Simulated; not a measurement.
# Ta3W2: further runs on a relaxed guess

This session takes a relaxed cell of Ta3W2 and sets out to compute bands, density of states and charges, tighten the relaxation and test it by its phonons.

Computed with an electronic-structure code (DFT PBE, scalar-relativistic, plane waves, PAW, unless a step's input says otherwise).

1 further run of the same task is left out (set aside as unsound or not needed). Runs told in other sessions of the task aren't counted.

### Step 1. The system as given

It takes space group I4/mmm (No. 139, tetragonal). The conventional cell has a = 3.256 Å, b = 3.256 Å, c = 16.310 Å, α = 90.00°, β = 90.00°, γ = 90.00°. Ta (site symmetry 4mm) is surrounded by 5 W at 2.79 to 3.32 Å and 9 Ta at 2.89 to 3.26 Å. Ta (site symmetry 4/mmm) is surrounded by 8 W at 2.82 Å and 6 Ta at 3.20 to 3.26 Å. W (site symmetry 4mm) has 8 Ta at 2.79 to 2.82 Å in its first shell of neighbours.

As a file:

```
CELL_PARAMETERS angstrom
-1.62776 1.62776 8.15494
1.62776 -1.62776 8.15494
1.62776 1.62776 -8.15494
ATOMIC_POSITIONS crystal
Ta 0.80367 0.80367 0.00000
Ta 0.00000 0.00000 0.00000
Ta 0.19633 0.19633 0.00000
W 0.40009 0.40009 0.00000
W 0.59991 0.59991 0.00000
```

It is the end of an earlier relaxation with the same method, from a generated guess; it needn't be the stable form of this composition. At a tolerance of 0.05 Å it has space group I4/mmm (No. 139); it has 17.29 Å³/atom, an uncorrected energy of -0.08 eV/atom over the elements.

### Step 2. Bands, states and charges

input.yaml

```yaml
crystal:
  lattice:
    - [-1.6277567756, 1.6277567756, 8.1549430658]
    - [1.6277567756, -1.6277567756, 8.1549430658]
    - [1.6277567756, 1.6277567756, -8.1549430658]
  atoms:
    - { symbol: Ta, position: [0.8036705241, 0.8036705241, 0.0] }
    - { symbol: Ta, position: [0.0, 0.0, 0.0] }
    - { symbol: Ta, position: [0.1963294759, 0.1963294759, 0.0] }
    - { symbol: W, position: [0.4000923656, 0.4000923656, 0.0] }
    - { symbol: W, position: [0.5999076344, 0.5999076344, 0.0] }
basis:
  ecutwfc: 420
kpoints:
  mp_grid: { grid: [16, 16, 16] }
  band_path:
    path:
      - [[0.0, 0.0, 0.0], [0.0, 0.0, 0.5], [0.25, 0.25, 0.25], [0.0, 0.5, 0.0], [0.0, 0.0, 0.0], [0.5, 0.5, -0.5], [0.25996041, 0.74003959, -0.25996041]]
      - [[-0.25996041, 0.25996041, 0.25996041], [0.0, 0.0, 0.0]]
      - [[0.0, 0.0, 0.5], [-0.01992082, 0.01992082, 0.5]]
      - [[0.5, 0.5, -0.01992082], [0.5, 0.5, -0.5]]
    npoints: 14
hamiltonian:
  xc: pbe
scf:
  occupations: { method: gaussian, width: 0.1 }
  n_extra_bands: 12
output:
  forces: true
  stress: true
  eigenvalues: true
  populations: true
  dos: { projected: true, de: 0.02, nscf_kmesh: { grid: [20, 20, 20] } }
  bader: true
  write_density: true
  write_potential: true
  elf: true
  volumetric_format: npy
```

Launch:

```console
$ dft run input.yaml --threads 4 --pin off --max-ram 8192MiB --backend cpu --events-out ev --progress --plain --runs-dir out
```

The log of the run:

```text
Warning: RAYON_NUM_THREADS=4 ignored (pool sized by the plan → 4); use --threads N
basis.fft_grid_basis auto: the FFT boxes are laid along the combinations [[1, -1, 0], [0, 1, 0], [1, 0, 1]] of the cell's own vectors, 4.604, 8.474 and 3.256 Å long. The dense box has 32×60×24 points. Along the cell's own vectors, as sized, it would have 60×60×60, 4.69 times as many. Of the 16 symmetry operations that the crystal satisfies within crystal.symmetry.tolerance (time reversal apart; of a slab, those that keep its plane) the dense box along the cell's own vectors carries 16, and the one as laid loses 14 of those. basis.fft_grid_basis: typed keeps the cell's own vectors: state it where this run's energies or levels are differenced outside the engine with another run's, or held beside a run that keeps those vectors. Those combinations have planes normal to reciprocal vector 3, as the cell's own vectors have. Each planar average written beside output.write_density, output.write_potential has a row for each plane of the box: 24. The volumetric files lie along those combinations, not along the cell's own vectors: a cube or XSF file states them, and fields.json those of NumPy files.
scf.n_extra_bands = 12 over 34 filled bands (N_el = 67.0): the run solves 46 bands
Engine: dft, x86_64-unknown-linux-gnu
Pseudopotentials: kind: paw
Pseudopotential: Ta, paw, valence charge 13, recommended cutoff 420 eV (normal), Ta.paw
Pseudopotential: W, paw, valence charge 14, recommended cutoff 420 eV (normal), W.paw
Functional definition: PBE
  parameter kappa = 0.804
  parameter beta = 0.06672455060314922
  exchange = pbe_x(kappa = kappa, mu = beta*pi^2/3)
  correlation = pbe_c(beta = beta)
Crystal: 5 atoms, lattice volume = 86.429 Å³
Basis set: ecut = 420 eV, 1687 PW (Γ), FFT grids on a1−a2, a2, a1+a3, exchange–correlation on 64×120×48 points (8 copies of the dense FFT grid, shifted against one another)
Bands: 46, of which v1, the nominal top of the filled ones, is band 34 counted from 1 (33 counted from 0)
Symmetry: 16 space group operations
Space group: I4/mmm (ITA 139), of the structure as read, at distance tolerance 4.4e-5 Å
k-points: 349 of 4096
Non-local potential: Ta, projectors of the file, l = 0: 3, l = 1: 2, l = 2: 2, l = 3: 1
Non-local potential: W, projectors of the file, l = 0: 3, l = 1: 2, l = 2: 2, l = 3: 1
PAW form: soft (Blöchl's): semilocal exchange-correlation on the pseudo side does not see the compensation charge
PAW one-centre angular grid: Ta, 590 points (default); XC on 64 Gauss nodes
PAW one-centre angular grid: W, 590 points (default); XC on 64 Gauss nodes
Initial density: superposition of atomic densities (neutral atoms: chi_scale 0, normalization atom), corrected by the library's trained network
Initial wavefunctions: pseudopotential atomic-orbital guess
Functional: x = pbe(κ = 0.804, μ = 0.2195149727645171), c = pbe(β = 0.06672455060314922)
SCF iter   1: F=—  HF=-50566.835720 eV  |F-HF|=—  |Δ(HF+E_count)|=         —  Δρ=5.19e-3  dr2=1.36e-1  ethr=1.77e-3  ⟨swp⟩=5.0  Hψ=61080  notcnv=0  defer=255
preconditioner: auto → Kerker (q_TF=auto, 2.615 Å⁻¹)  [metal: Δε(μ)=0.001 eV  Ē_g=5.641 eV  σ=0.100 eV  W_gap=0.01  n_scr=22 (ndim 8)  ℏωp=20.8 eV  f_vac=0.000  D(μ)=4.40/eV (n_scr^D=42)]
SCF iter   2: F=—  HF=-50566.828551 eV  |F-HF|=—  |Δ(HF+E_count)|=   7.17e-3  Δρ=3.08e-3  dr2=4.80e-2  ethr=2.02e-4  ⟨swp⟩=1.0  Hψ=18847  notcnv=0  defer=345
SCF iter   3: F=—  HF=-50566.824579 eV  |F-HF|=—  |Δ(HF+E_count)|=   3.97e-3  Δρ=3.38e-4  dr2=6.59e-5  ethr=7.17e-5  ⟨swp⟩=1.6  Hψ=14996  notcnv=0  defer=345
SCF iter   4: F=—  HF=-50566.824541 eV  |F-HF|=—  |Δ(HF+E_count)|=   3.80e-5  Δρ=7.28e-5  dr2=6.42e-6  ethr=9.84e-8  ⟨swp⟩=2.5  Hψ=23581  notcnv=0  defer=347
SCF iter   5: F=—  HF=-50566.824540 eV  |F-HF|=—  |Δ(HF+E_count)|=   1.00e-6  Δρ=1.18e-5  dr2=3.55e-7  ethr=9.58e-9  ⟨swp⟩=2.0  Hψ=20285  notcnv=0  defer=347
SCF iter   6: F=-50566.824540 eV  HF=-50566.824540 eV  |F-HF|=2.68e-9  |Δ(HF+E_count)|=   2.43e-8  Δρ=2.36e-6  dr2=5.59e-9  ethr=1.49e-10  ⟨swp⟩=12.9  Hψ=99589  notcnv=0
SCF 1 converged in 6 iterations: F = -50566.824540 eV  dr2 = 5.59e-9
NSCF: frozen V_eff on 130 k-points
NSCF: frozen V_eff on 641 k-points
SCF converged after 6 iterations
Free energy (F): -50566.824540 eV
Harris-Foulkes:  -50566.824540 eV  (|F-HF|=2.68e-9)
Internal energy: -50566.802469 eV  (E = F + TS)
E sigma→0 (E₀):  -50566.813505 eV
Entropy (-TS):   -0.022070 eV (-4.414 meV/atom)
Fermi energy:    19.618196 eV
--- Per-component energies (eV) ---
  E_band       = -494.120342
  E_kinetic    = 1996.535744
  E_local      = -2916.948937  (includes V_loc(G=0)·N_el)
  E_nonlocal   = 46.812328
  E_hartree    = 1029.110171
  E_xc         = -1188.845005
  E_vxc        = -1089.244728  (∫ρ·V_xc dr)
  E_paw        = -42315.306122  (= ΣΔE_a)
  E_vpaw       = -589.496283  (= ΣTr[D̂ρ^β])
  E_aug_tail   = 0.000302  (compensation charges beyond the density's cutoff)
  E_ewald      = -7218.160951
  E_smearing   = -0.022070  (= −TS)
  E_closure    = 0.000000  (closes the sum)
  Σ components = -50566.824540   (vs F -50566.824540, Δ=0.00e0)
--- Forces (eV/Å), atoms counted from 1 ---
  atom   1  Ta     0.00000000    -0.00000000    -0.00131437
  atom   2  Ta    -0.00000000     0.00000000    -0.00000000
  atom   3  Ta    -0.00000000     0.00000000     0.00131437
  atom   4  W     -0.00000000    -0.00000000     0.00207021
  atom   5  W     -0.00000000    -0.00000000    -0.00207021
  max |Σ_I F_I| component: 1.36e-18 eV/Å
--- Stress (GPa, compression-positive) ---
        0.005887       0.000000      -0.000000
        0.000000       0.005887       0.000000
       -0.000000       0.000000      -0.032140
  P = ⅓ Tr σ = -0.0068 GPa (-0.068 kbar)
--- Band table (eV; the first three rows and the last of 349) ---
  k-point 0: bands = ["-53.4505", "-53.4469", "-47.4502", "-47.4011", "-47.3132", "-17.7897", "-17.7288", "-17.6778", "-17.6778", "-17.6555", "-17.6555", "-14.1482", "-14.0416", "-13.9565", "-13.9565", "-13.8726", "-13.8726", "-13.6660", "-13.6107", "-13.6107", "11.4148", "14.3830", "14.6152", "15.7396", "15.9452", "15.9817", "16.1162", "19.4983", "19.5409", "19.7843", "19.7843", "19.7996", "19.7996", "19.8055", "20.3730", "20.3730", "20.9500", "22.2227", "23.2068", "23.2412", "23.5082", "23.5082", "23.6559", "23.6559", "23.9884", "24.5255"]
  k-point 1: bands = ["-53.4500", "-53.4464", "-47.4496", "-47.3987", "-47.3142", "-17.7922", "-17.7281", "-17.6847", "-17.6805", "-17.6628", "-17.6619", "-14.1478", "-14.0540", "-13.9675", "-13.9446", "-13.8809", "-13.8804", "-13.6590", "-13.6269", "-13.6155", "11.5930", "14.4594", "14.6811", "15.8501", "16.0510", "16.0888", "16.2238", "19.0032", "19.1098", "19.5295", "19.6180", "19.7464", "19.8171", "20.0569", "20.4585", "20.7926", "21.7852", "22.3883", "22.4527", "22.6921", "23.0538", "23.2424", "23.5616", "23.7084", "23.9676", "24.5629"]
  k-point 2: bands = ["-53.4485", "-53.4451", "-47.4477", "-47.3921", "-47.3170", "-17.7973", "-17.7251", "-17.7045", "-17.6901", "-17.6836", "-17.6800", "-14.1481", "-14.0684", "-13.9987", "-13.9303", "-13.9082", "-13.9023", "-13.6668", "-13.6424", "-13.6292", "12.1036", "14.6975", "14.8901", "16.1757", "16.3508", "16.4030", "16.5299", "18.4931", "18.6234", "18.9982", "19.1132", "19.4727", "19.6195", "20.2351", "20.8620", "21.1024", "21.3142", "21.5394", "22.6825", "23.0848", "23.2584", "23.6517", "23.7179", "23.8543", "23.8734", "24.4249"]
  k-point 348: bands = ["-53.4505", "-53.4470", "-47.4501", "-47.4013", "-47.3131", "-17.7963", "-17.7224", "-17.6791", "-17.6791", "-17.6542", "-17.6542", "-14.2109", "-13.9587", "-13.9587", "-13.9271", "-13.8700", "-13.8700", "-13.7183", "-13.6112", "-13.6112", "12.2145", "12.3823", "15.3798", "15.4085", "16.4026", "16.4390", "16.9375", "17.6954", "19.6900", "19.6900", "19.8040", "19.8040", "20.0514", "20.3821", "21.1288", "21.1288", "21.4821", "21.4821", "21.9030", "21.9854", "23.3896", "23.5016", "23.5348", "23.6119", "23.8901", "24.8849"]
--- Löwdin populations: 5 sites ---
  site symbol       q [e]
     0     Ta     12.9074
     1     Ta     12.8644
     2     Ta     12.9074
     3      W     13.9113
     4      W     13.9113
  spilling = 0.007437 (of n_electrons = 67.000000)
--- Bader charges: 5 sites ---
  site symbol  charge [e]  shift [e]
     0     Ta      0.3486     0.0001
     1     Ta      0.6321     0.0001
     2     Ta      0.3486     0.0001
     3      W     -0.6646     0.0002
     4      W     -0.6646     0.0002
  estimated error of the sums over rays = 9.0e-4 e
```

Wall time 61 s (4 threads of Intel Xeon at 2.70GHz, shared host); peak memory 1.8 GiB.

Per atom:

```
atom  Löwdin electrons  Bader charge (e)  Bader volume (Å³)
 Ta1             12.91             +0.35               16.4
 Ta2             12.86             +0.63               15.3
 Ta3             12.91             +0.35               16.4
  W4             13.91             -0.66               19.1
  W5             13.91             -0.66               19.1
```

The Löwdin counts miss 0.50 of the 67 electrons, which the atomic orbitals do not span, so they are no charges.

bands.tsv at the labelled points (eV, zero at the Fermi level; the bands nearest the Fermi level):

| point | band 29 | band 30 | band 31 | band 32 | band 33 | band 34 | band 35 | band 36 |
| --- | --- | --- | --- | --- | --- | --- | --- | --- |
| Γ | -0.08 | 0.17 | 0.17 | 0.18 | 0.18 | 0.19 | 0.76 | 0.76 |
| X | -1.85 | -1.80 | -1.09 | -0.94 | 0.47 | 0.55 | 1.55 | 3.14 |
| P | -1.55 | -1.55 | -1.55 | -0.30 | -0.30 | 1.23 | 1.23 | 3.15 |
| N | -1.24 | -1.08 | -0.34 | -0.26 | -0.12 | 0.72 | 1.18 | 1.45 |
| Γ | -0.08 | 0.17 | 0.17 | 0.18 | 0.18 | 0.19 | 0.76 | 0.76 |
| M | 0.07 | 0.07 | 0.19 | 0.19 | 0.43 | 0.76 | 1.51 | 1.51 |
| S | -1.01 | -0.93 | -0.82 | -0.68 | 0.72 | 0.87 | 1.07 | 1.12 |
| S0 | -1.01 | -0.93 | -0.82 | -0.68 | 0.72 | 0.87 | 1.07 | 1.12 |
| Γ | -0.08 | 0.17 | 0.17 | 0.18 | 0.18 | 0.19 | 0.76 | 0.76 |
| X | -1.85 | -1.80 | -1.09 | -0.94 | 0.47 | 0.55 | 1.55 | 3.14 |
| R | -1.75 | -1.73 | -1.09 | -0.95 | 0.42 | 0.50 | 1.48 | 3.13 |
| G | -1.75 | -1.73 | -1.09 | -0.95 | 0.42 | 0.50 | 1.48 | 3.13 |
| M | 0.07 | 0.07 | 0.19 | 0.19 | 0.43 | 0.76 | 1.51 | 1.51 |

Counts of states by energy window (eV from the Fermi level), total and by projection:

```
from  to  total  Ta 6s  Ta 5d  W 6s  W 5d
  -8  -7   0.26   0.14   0.00  0.09  0.00
  -7  -6   0.51   0.27   0.02  0.17  0.01
  -6  -5   0.91   0.40   0.11  0.28  0.07
  -5  -4   2.83   0.61   0.97  0.43  0.73
  -4  -3   4.81   0.48   2.18  0.27  1.76
  -3  -2   2.91   0.08   1.35  0.05  1.36
  -2  -1   7.67   0.10   3.85  0.07  3.44
  -1   0   7.15   0.33   3.48  0.21  2.71
   0   1   2.26   0.11   1.01  0.06  0.78
   1   2   2.43   0.05   1.53  0.03  0.68
   2   3   4.47   0.06   2.65  0.04  1.60
   3   4   7.12   0.07   3.46  0.12  3.30
```

The solved bands begin to run out at 4.7 eV, so nothing above is shown.

Below -8 eV lie 40 or so more states.

Axes a, b and c in the maps are those of this run's conventional cell (a, b, c = 3.256, 3.256, 16.310 Å).

Density in a lattice plane of the grid's cell (edges 3.26 and 16.31 Å, at 0.000 of the third edge), which holds Ta and W.

Ten even steps from '0' (0.22 e/Å³) to '9' (4.04 e/Å³):
```
310001
000000
410001
880008
200000
000000
310001
990009
310001
000000
310001
990009
310001
000000
200000
880008
410001
000000
310001
790009
```
Columns run along the first of these edges and rows up along the second, over one cell in 6 and 20 even steps from the bottom left corner. Atoms in the plane (fractional): Ta at (0.00, 0.80), Ta at (0.00, 0.00), Ta at (0.00, 0.20), W at (0.00, 0.40), W at (0.00, 0.60).

ELF in the same plane.

Ten even steps from ' ' (0.00) to '@' (0.67):
```
##====##====
==**##**##**
%%++==##==++
  @@::++::@@
++--++%%++--
**####++####
**==++##++==
  @@::**::@@
**==++##++==
**####++####
**==++##++==
  @@::**::@@
**==++##++==
**####++####
++--++%%++--
  @@::++::@@
%%++==##==++
==**##**##**
##====##====
  @@::++::@@
```
Columns run along the first of these edges and rows up along the second, over one cell in 6 and 20 even steps from the bottom left corner. Atoms in the plane (fractional): Ta at (0.00, 0.80), Ta at (0.00, 0.00), Ta at (0.00, 0.20), W at (0.00, 0.40), W at (0.00, 0.60).

Both are smooth fields of the valence electrons: close to the nuclei they are not physical.

Outside the cores ELF peaks at 0.58 between the atoms, 1.8 Å from Ta.

(Continued in part 2 of 3.)
